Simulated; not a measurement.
# ScAlPC: a short molecular-dynamics run

Aim: set ScAlPC (a partly substituted structure, 8 atoms, not relaxed) in motion for 8 steps of 1 fs under a Nosé-Hoover thermostat at 900 K, and see how temperature, energy and positions respond.

Program: an electronic-structure code. Level of theory: DFT PBE+U, plane waves, PAW, scalar-relativistic, no spin polarisation. These are calculated values, not measurements.

## Step 1: The structure to begin with

The cell holds 8 atoms (C2Al2P2Sc2): a = 3.505 Å, b = 3.505 Å, c = 10.982 Å, α = 99.19°, β = 99.19°, γ = 59.99°.

Coordinates:

```
Sc Al P C
1.0
     1.75188    3.03537   -0.00034
    -1.75230    3.03561   -0.00016
    -0.00043   -2.02455   10.79404
Sc Al P C
2 2 2 2
Direct
  0.94715 0.04763 0.00617
  0.48979 0.46652 0.49882
  0.71027 0.79597 0.23576
  0.12729 0.37383 0.77724
  0.21419 0.20911 0.61670
  0.83617 0.74022 0.41222
  0.66867 0.57084 0.86624
  0.36784 0.45987 0.15095
```

## Step 2: The run

Contents of input.yaml:

```yaml
crystal:
  lattice:
    - [1.751881, 3.035372, -0.000342]
    - [-1.752296, 3.035611, -0.000158]
    - [-0.000427, -2.024549, 10.794039]
  atoms:
    - { symbol: Sc, position: [0.947152, 0.047626, 0.006166] }
    - { symbol: Sc, position: [0.489787, 0.466519, 0.49882] }
    - { symbol: Al, position: [0.710274, 0.79597, 0.235756] }
    - { symbol: Al, position: [0.127293, 0.37383, 0.777238] }
    - { symbol: P, position: [0.214193, 0.209106, 0.616701] }
    - { symbol: P, position: [0.836165, 0.740216, 0.412218] }
    - { symbol: C, position: [0.668669, 0.570843, 0.866244] }
    - { symbol: C, position: [0.367842, 0.459873, 0.150951] }
kpoints:
  mp_grid: { grid: [5, 5, 2] }
magnetization:
  spin_polarized: false
scf:
  occupations: { method: cold, width: 0.15 }
  max_iter: 100
hamiltonian:
  pseudopotentials: { kind: paw }
  xc: pbe
  hubbard: { sites: [{ species: Sc, l: f, u_eff: 4.0 }] }
basis:
  ecutwfc: 420
md:
  timestep: 1.0
  n_steps: 8
  ensemble: nvt_nose_hoover
  temperature: 900.0
  initial_velocities: maxwell_boltzmann
  seed: 565583
```

The run is started by

```
$ dft run input.yaml --threads 2 --pin off --max-ram 2560MiB --backend cpu --events-out ev --progress --plain --runs-dir out
```

Standard output:

```text
Error: inconsistent input (hamiltonian.hubbard.sites[].l, hamiltonian.hubbard.sites[].shell): the file of Sc doesn't list 4f, and it can't be added: PBE doesn't bind the shell 4f of the free atom, whose level lies at +1.03 eV. Type an atom or ion with it (hamiltonian.pseudopotentials.projection_atoms), take another file or name another shell
```

It took 0.17 s on 2 threads of Arm Neoverse N1, shared host; peak memory 0.1 GiB.

The input was refused before any calculation.

## Step 3: What went wrong

The run ended at the input check. Its message: «inconsistent input (hamiltonian.hubbard.sites[].l, hamiltonian.hubbard.sites[].shell): the file of Sc doesn't list 4f, and it can't be added: PBE doesn't bind the shell 4f of the free atom, whose level lies at +1.03 eV ...»

In the input, hamiltonian.hubbard.sites is [{species: Sc, l: f, u_eff: 4.0}]. The Hubbard term names a species or shell that the system's potentials don't have.

What to do: name an existing shell.

## Step 4: What came out

```
quantity    value
 outcome  refused
```

In words: The run has to be repeated with the input mended.
